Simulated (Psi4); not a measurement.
# ClFGe (SMILES [F][Ge][Cl]), step by step

We compute a geometry optimisation (singlet ClFGe, CAM-B3LYP/pcseg-1), then the energy (doublet ClFGe+, UCAM-B3LYP/pcseg-1), then a structure relaxation (doublet ClFGe+, UCAM-B3LYP/pcseg-1), then a single-point energy (singlet ClFGe, CAM-B3LYP/pcseg-1) of ClFGe and its partners. 

Program for the calculation: Psi4 1.11.

## (1) The molecule

ClFGe: 3 atoms, total charge 0, spin state singlet. SMILES: `[F][Ge][Cl]`. The shape was changed from the relaxed one by the stated rule. The run starts from this shape.

Bond lengths: F1–Ge2 1.656 Å, Ge2–Cl3 2.137 Å. Angles: F1–Ge2–Cl3 105.8°.

## (2) A geometry optimisation at CAM-B3LYP/pcseg-1 (density fitting) (run 1)

The input, calc.py:

```python
import psi4

psi4.set_memory('1600 MB')
psi4.set_num_threads(1)
psi4.set_output_file('clfge.out', False)

geom = psi4.geometry("""
0 1
F      0.058765     1.468803     0.177030
Ge    -0.692138     0.101096    -0.376740
Cl     0.604399    -1.519496     0.131297
""")

psi4.set_options(dict(basis='pcseg-1', reference='rks'))

e_tot, wfn = psi4.optimize("cam-b3lyp", molecule=geom, return_wfn=True)
print(f'cam-b3lyp energy: {e_tot:.10f} Eh')
print(geom.to_string(dtype='xyz', units='Angstrom'))
for k, v in sorted(psi4.core.scalar_variables().items()):
    print(f'{k:45s} {v:18.10f}')
```

The run is started by

```sh
$ python calc.py
```

clfge.out:

```text
Psi4 1.11 release

gradient() will perform analytic gradient computation.

   => Loading Basis Set <=

    Name: PCSEG-1
    Role: ORBITAL
    Keyword: BASIS

         ---------------------------------------------------------
                                   SCF
                              RKS Reference
                        1 Threads,   1525 MiB Core
         ---------------------------------------------------------

  ==> Geometry <==

    Molecular point group: cs
    Full point group: Cs

    Geometry (in Angstrom), charge = 0, multiplicity = 1:

       Center              X                  Y                   Z               Mass
    ------------   -----------------  -----------------  -----------------  -----------------
         F            0.407737453658     1.615561679096     0.000000000000    18.998403162730
         GE          -0.515333855782     0.241124221863     0.000000000000    73.921177761000
         CL           0.867850178168    -1.387442677109     0.000000000000    34.968852682000

  Running in cs symmetry.

[... 150 lines left out ...]
   @DF-RKS iter   9: -2636.96235120281563   -4.02656e-08   5.53096e-07 DIIS
[... 135 lines left out ...]
    Weights Tolerance      =       1.00E-15
[... 188 lines left out ...]
   @DF-RKS iter  10: -2636.97343764463812   -1.81899e-12   5.15657e-09 DIIS
[... 128 lines left out ...]
	   Step    Total Energy     Delta E     Max Force     RMS Force      Max Disp      RMS Disp
[... 114 lines left out ...]
    Nuclear Repulsion Energy =            243.6242607660597628
[... 198 lines left out ...]
   @DF-RKS iter   0: -2636.97179764716930   -2.63697e+03   3.22363e-04
[... 30 lines left out ...]
    VV10 Nonlocal Energy =                  0.0000000000000000
[... 198 lines left out ...]
   @DF-RKS iter   5: -2636.97386658335563   -6.54836e-11   6.43150e-08 DIIS
[... 142 lines left out ...]
	                                 ==> Convergence Check <==
[... 1 line left out ...]
	Measures of convergence in internal coordinates in au.

	Criteria marked as inactive (o), active & met (*), and active & unmet ( ).

	----------------------------------------------------------------------------------------------
	   Step    Total Energy     Delta E     Max Force     RMS Force      Max Disp      RMS Disp
	----------------------------------------------------------------------------------------------
	  Convergence Criteria     1.00e-06 *    3.00e-04 *             o    1.20e-03 *             o
	----------------------------------------------------------------------------------------------
	     5   -2636.97386658   -7.94e-07 *    1.54e-04 *    9.36e-05 o    4.15e-04 *    2.77e-04 o  ~
	----------------------------------------------------------------------------------------------

Next Geometry in Ang
	Fragment 1 (Ang)

	    F   0.5124480463   1.6271904898   0.0000000000
	   Ge  -0.5793825161   0.2269858455   0.0000000000
	   Cl   0.9463359404  -1.3640247841   0.0000000000

    Final optimized geometry and variables:
    Molecular point group: cs
    Full point group: Cs

    Geometry (in Angstrom), charge = 0, multiplicity = 1:

    F            0.512447030563     1.626972547698     0.000000000000
    GE          -0.579365955510     0.227032546532     0.000000000000
    CL           0.946320395488    -1.363853543016     0.000000000000

[set-up sections that repeat, and orbital energies of the middle runs, are left out above]
```

Standard output:

```text
Optimizer: Optimization complete!
cam-b3lyp energy: -2636.9738665834 Eh
3
0 1 ClFGe
F                     0.512447030563     1.626972547698     0.000000000000
Ge                   -0.579365955510     0.227032546532     0.000000000000
Cl                    0.946320395488    -1.363853543016     0.000000000000

CURRENT ENERGY                                  -2636.9738665834
CURRENT REFERENCE ENERGY                        -2636.9738665834
DD SOLVATION ENERGY                                 0.0000000000
DFT FUNCTIONAL TOTAL ENERGY                     -2636.9738665834
DFT TOTAL ENERGY                                -2636.9738665834
DFT VV10 ENERGY                                     0.0000000000
DFT XC ENERGY                                     -91.3063844487
GRID ELECTRONS ALPHA                               28.9999876599
GRID ELECTRONS BETA                                28.9999876599
GRID ELECTRONS TOTAL                               57.9999753198
NUCLEAR REPULSION ENERGY                          243.2339385839
ONE-ELECTRON ENERGY                             -4153.8443860729
OPTIMIZATION ITERATIONS                             5.0000000000
PCM POLARIZATION ENERGY                             0.0000000000
PE ENERGY                                           0.0000000000
SCF ITERATION ENERGY                            -2636.9738665834
SCF ITERATIONS                                      7.0000000000
SCF TOTAL ENERGY                                -2636.9738665834
TWO-ELECTRON ENERGY                              1364.9429653544
XC GRID RADIAL POINTS                              75.0000000000
XC GRID SPHERICAL POINTS                          302.0000000000
XC GRID TOTAL POINTS                            63761.0000000000
```

It took 19 s on 1 thread of Intel Xeon Platinum 8488C (Sapphire Rapids), shared host; peak memory 0.37 GiB.

The path in brief:

| step | energy from the first frame kept (eV) | largest force (eV/Å) |
| --- | --- | --- |
| 0 | 0.0000 | 4.5485 |
| 1 | -0.3017 | 0.7184 |
| 2 | -0.3129 | 0.1369 |
| 3 | -0.3133 | 0.0327 |
| 4 | -0.3133 | 0.0114 |

After the run. Bond lengths: F1–Ge2 1.775 Å, Ge2–Cl3 2.204 Å. Angles: F1–Ge2–Cl3 98.2°.

## (3) The doublet cation: the energy at UCAM-B3LYP/pcseg-1 (density fitting) (run 2)

The input, clfge.inp:

```
memory 1.6 GB

molecule m {
  1 2
  F      0.150658     1.480158     0.227241
  Ge    -0.748002     0.087073    -0.408066
  Cl     0.672565    -1.496022     0.170237
  units angstrom
  symmetry c1
}

set {
  reference uks
}

energy("cam-b3lyp/pcseg-1")
```

The run is started by

```sh
$ psi4 -n 1 clfge.inp clfge.out
```

clfge.out, cut to the lines that bear on the results:

```text
[...]
  Running in c1 symmetry.
[...]
   @DF-UKS iter   1: -2636.06439555118368   -3.18744e+00   1.67715e-02 ADIIS/DIIS
[...]
   @DF-UKS iter  13: -2636.56348836809457   -3.12029e-07   3.28069e-06 DIIS
[...]
   @S^2 Expected:                7.500000000E-01
[...]
 Multipole Moments:
 ------------------------------------------------------------------------------------
     Multipole            Electronic (a.u.)      Nuclear  (a.u.)        Total (a.u.)
 ------------------------------------------------------------------------------------
 L = 1.  Multiply by 2.5417464519 to convert [e a0] to [Debye]
 Dipole X            :         -5.1971232            4.0813542           -1.1157690
 Dipole Y            :          1.9513789           -2.4145312           -0.4631523
 Dipole Z            :          0.0000000           -0.0000000            0.0000000
 Magnitude           :                                                    1.2080772
[...]
```

Wall time 6 s (1 thread of Intel Xeon Platinum 8488C (Sapphire Rapids), shared host); peak memory 0.34 GiB.

## (4) The doublet cation: a structure relaxation at UCAM-B3LYP/pcseg-1 (density fitting) (run 3)

The input, clfge.xyz:

```xyz
3
ClFGe
F      0.150658     1.480158     0.227241
Ge    -0.748002     0.087073    -0.408066
Cl     0.672565    -1.496022     0.170237
```

The input, clfge.py:

```python
import psi4

psi4.set_memory('1600 MB')
psi4.set_num_threads(1)
psi4.core.set_output_file('output.dat', False)

with open('clfge.xyz') as f:
    atoms = ''.join(f.readlines()[2:])
geom = psi4.geometry('1 2\n' + atoms + 'symmetry c1')

psi4.set_options({
    'basis': 'pcseg-1',
    'reference': 'uks',
})

e_tot, wfn = psi4.optimize('CAM-B3LYP', return_wfn=True)
print(f'CAM-B3LYP energy: {e_tot:.10f} Eh')
geom.save_xyz_file('final.xyz', False)
for k, v in sorted(psi4.core.scalar_variables().items()):
    print(f'{k:45s} {v:18.10f}')
```

The run is started by

```sh
$ python clfge.py
```

output.dat, cut to the lines that bear on the results:

```text
[...]
  Running in c1 symmetry.
[...]
   @DF-UKS iter   3: -2636.50632013252880   -3.44553e-01   4.56410e-03 DIIS/ADIIS
[...]
   @S^2 Expected:                7.500000000E-01
[...]
   @DF-UKS iter   0: -2636.57345471056760   -2.63657e+03   3.00719e-05
[...]
    Final optimized geometry and variables:
    Molecular point group: c1
    Full point group: Cs
    Geometry (in Angstrom), charge = 1, multiplicity = 2:
    F            0.300578310852     1.785642046199    -0.000000000000
    GE          -0.446130013671     0.236556197401     0.000000000000
    CL           0.779778174638    -1.470190076982    -0.000000000000
[...]
```

The script printed:

```text
Some dependencies such as QCElemental have not yet finished migration to pydantic v2. If issues are encountered please downgrade pydantic or upgrade QCElemental as appropriate
	Energy has increased in a minimization.
	Energy ratio indicates iffy step.
	Intrafrag trust radius decreased to   0.25.
Optimizer: Optimization complete!
CAM-B3LYP energy: -2636.5732070564 Eh
CURRENT ENERGY                                  -2636.5732070564
CURRENT REFERENCE ENERGY                        -2636.5732070564
DD SOLVATION ENERGY                                 0.0000000000
DFT FUNCTIONAL TOTAL ENERGY                     -2636.5732070564
DFT TOTAL ENERGY                                -2636.5732070564
DFT VV10 ENERGY                                     0.0000000000
DFT XC ENERGY                                     -91.1152114652
GRID ELECTRONS ALPHA                               28.9999880643
GRID ELECTRONS BETA                                27.9999857413
GRID ELECTRONS TOTAL                               56.9999738056
NUCLEAR REPULSION ENERGY                          250.2176694628
ONE-ELECTRON ENERGY                             -4150.7964524843
OPTIMIZATION ITERATIONS                             7.0000000000
PCM POLARIZATION ENERGY                             0.0000000000
PE ENERGY                                           0.0000000000
SCF ITERATION ENERGY                            -2636.5732070564
SCF ITERATIONS                                      9.0000000000
SCF TOTAL ENERGY                                -2636.5732070564
TWO-ELECTRON ENERGY                              1355.1207874303
XC GRID RADIAL POINTS                              75.0000000000
XC GRID SPHERICAL POINTS                          302.0000000000
XC GRID TOTAL POINTS                            63679.0000000000
```

Run time: 38 s. Hardware: 1 thread of Intel Xeon Platinum 8488C (Sapphire Rapids), shared host; peak memory 0.37 GiB.

Step by step:

| step | energy from the first frame kept (eV) | largest force (eV/Å) |
| --- | --- | --- |
| 0 | 0.0000 | 2.1754 |
| 1 | -0.1776 | 1.0688 |
| 2 | -0.2579 | 0.6011 |
| 3 | -0.2643 | 0.0509 |
| 4 | -0.2644 | 0.0241 |
| 5 | -0.2645 | 0.0122 |
| 6 | -0.2645 | 0.0094 |

After the run. Bond lengths: F1–Ge2 1.720 Å, Ge2–Cl3 2.101 Å. Angles: F1–Ge2–Cl3 118.6°.

## (5) A single-point energy at CAM-B3LYP/pcseg-1 (density fitting) (run 4)

The input, clfge.xyz:

```xyz
3
ClFGe
F     -0.043722     1.638050     0.141502
Ge    -0.630843     0.096550    -0.344612
Cl     0.530506    -1.601838     0.082682
```

The input, clfge.py:

```python
import psi4

psi4.set_memory('1600 MB')
psi4.set_num_threads(1)
psi4.set_output_file('output.dat', False)

with open('clfge.xyz') as f:
    atoms = ''.join(f.readlines()[2:])
mol = psi4.geometry('0 1\n' + atoms + '')

psi4.set_options(dict(basis='pcseg-1'))

e_tot, wfn = psi4.energy("cam-b3lyp", molecule=mol, return_wfn=True)
print(f'cam-b3lyp energy: {e_tot:.10f} Eh')
```

The run is started by

```sh
$ python clfge.py
```

output.dat, cut to the lines that bear on the results:

```text
[...]
  Running in cs symmetry.
[...]
   @DF-RKS iter   1: -2636.52214171786318   -3.45971e+00   2.08428e-02 DIIS/ADIIS
[...]
   @DF-RKS iter   9: -2636.95779094778527   -4.89231e-08   5.79026e-07 DIIS
[...]
  @DF-RKS Final Energy: -2636.95779094778527
   => Energetics <=
    Nuclear Repulsion Energy =            250.2176798505924182
    One-Electron Energy =               -4167.7205590371959261
    Two-Electron Energy =                1371.8867997777297205
    DFT Exchange-Correlation Energy =     -91.3417115389114826
    Empirical Dispersion Energy =           0.0000000000000000
    VV10 Nonlocal Energy =                  0.0000000000000000
    Total Energy =                      -2636.9577909477852700
[...]
 Multipole Moments:
 ------------------------------------------------------------------------------------
     Multipole            Electronic (a.u.)      Nuclear  (a.u.)        Total (a.u.)
 ------------------------------------------------------------------------------------
 L = 1.  Multiply by 2.5417464519 to convert [e a0] to [Debye]
 Dipole X            :         -3.6218866            3.1847064           -0.4371802
 Dipole Y            :          2.3975508           -2.5561457           -0.1585950
 Dipole Z            :          0.0000000            0.0000000            0.0000000
 Magnitude           :                                                    0.4650579
[...]
```

Standard output:

```text
cam-b3lyp energy: -2636.9577909478 Eh
```

Run time: 4.2 s. Hardware: 1 thread of Intel Xeon Platinum 8488C (Sapphire Rapids), shared host; peak memory 0.33 GiB.

## (6) Summary of results

| quantity | value |
| --- | --- |
| run 1, CAM-B3LYP/pcseg-1: total energy at the end | -2636.97387 Eh |
| run 1, CAM-B3LYP/pcseg-1: dipole moment | 2.70 D |
| run 1, CAM-B3LYP/pcseg-1: HOMO energy | -9.91 eV |
| run 1, CAM-B3LYP/pcseg-1: LUMO energy | -2.05 eV |
| run 1, CAM-B3LYP/pcseg-1: HOMO–LUMO gap | 7.86 eV |
| doublet cation, run 2: total energy | -2636.56349 Eh |
| doublet cation, run 2: HOMO energy (highest over α and β) | -17.55 eV |
| doublet cation, run 2: LUMO energy (lowest over α and β) | -12.43 eV |
| doublet cation, run 2: ⟨S²⟩ | 0.763 |
| doublet cation, run 3: total energy at the end | -2636.57321 Eh |
| doublet cation, run 3: HOMO energy (highest over α and β) | -17.28 eV |
| doublet cation, run 3: LUMO energy (lowest over α and β) | -11.77 eV |
| doublet cation, run 3: ⟨S²⟩ | 0.757 |
| run 4, CAM-B3LYP/pcseg-1: total energy | -2636.95779 Eh |
| run 4, CAM-B3LYP/pcseg-1: dipole moment | 1.18 D |
| run 4, CAM-B3LYP/pcseg-1: HOMO energy | -9.19 eV |
| run 4, CAM-B3LYP/pcseg-1: LUMO energy | -1.72 eV |
| run 4, CAM-B3LYP/pcseg-1: HOMO–LUMO gap | 7.47 eV |
| adiabatic ionisation energy (to the doublet cation, no zero-point term) | 10.903 eV |

The adiabatic ionisation energy (to the doublet cation, no zero-point term) is 10.90 eV (251 kcal/mol). The optimisation (run 1, CAM-B3LYP/pcseg-1) took 5 steps and changed the energy by -0.313 eV. The optimisation (doublet cation, run 3) took 7 steps and changed the energy by -0.264 eV.
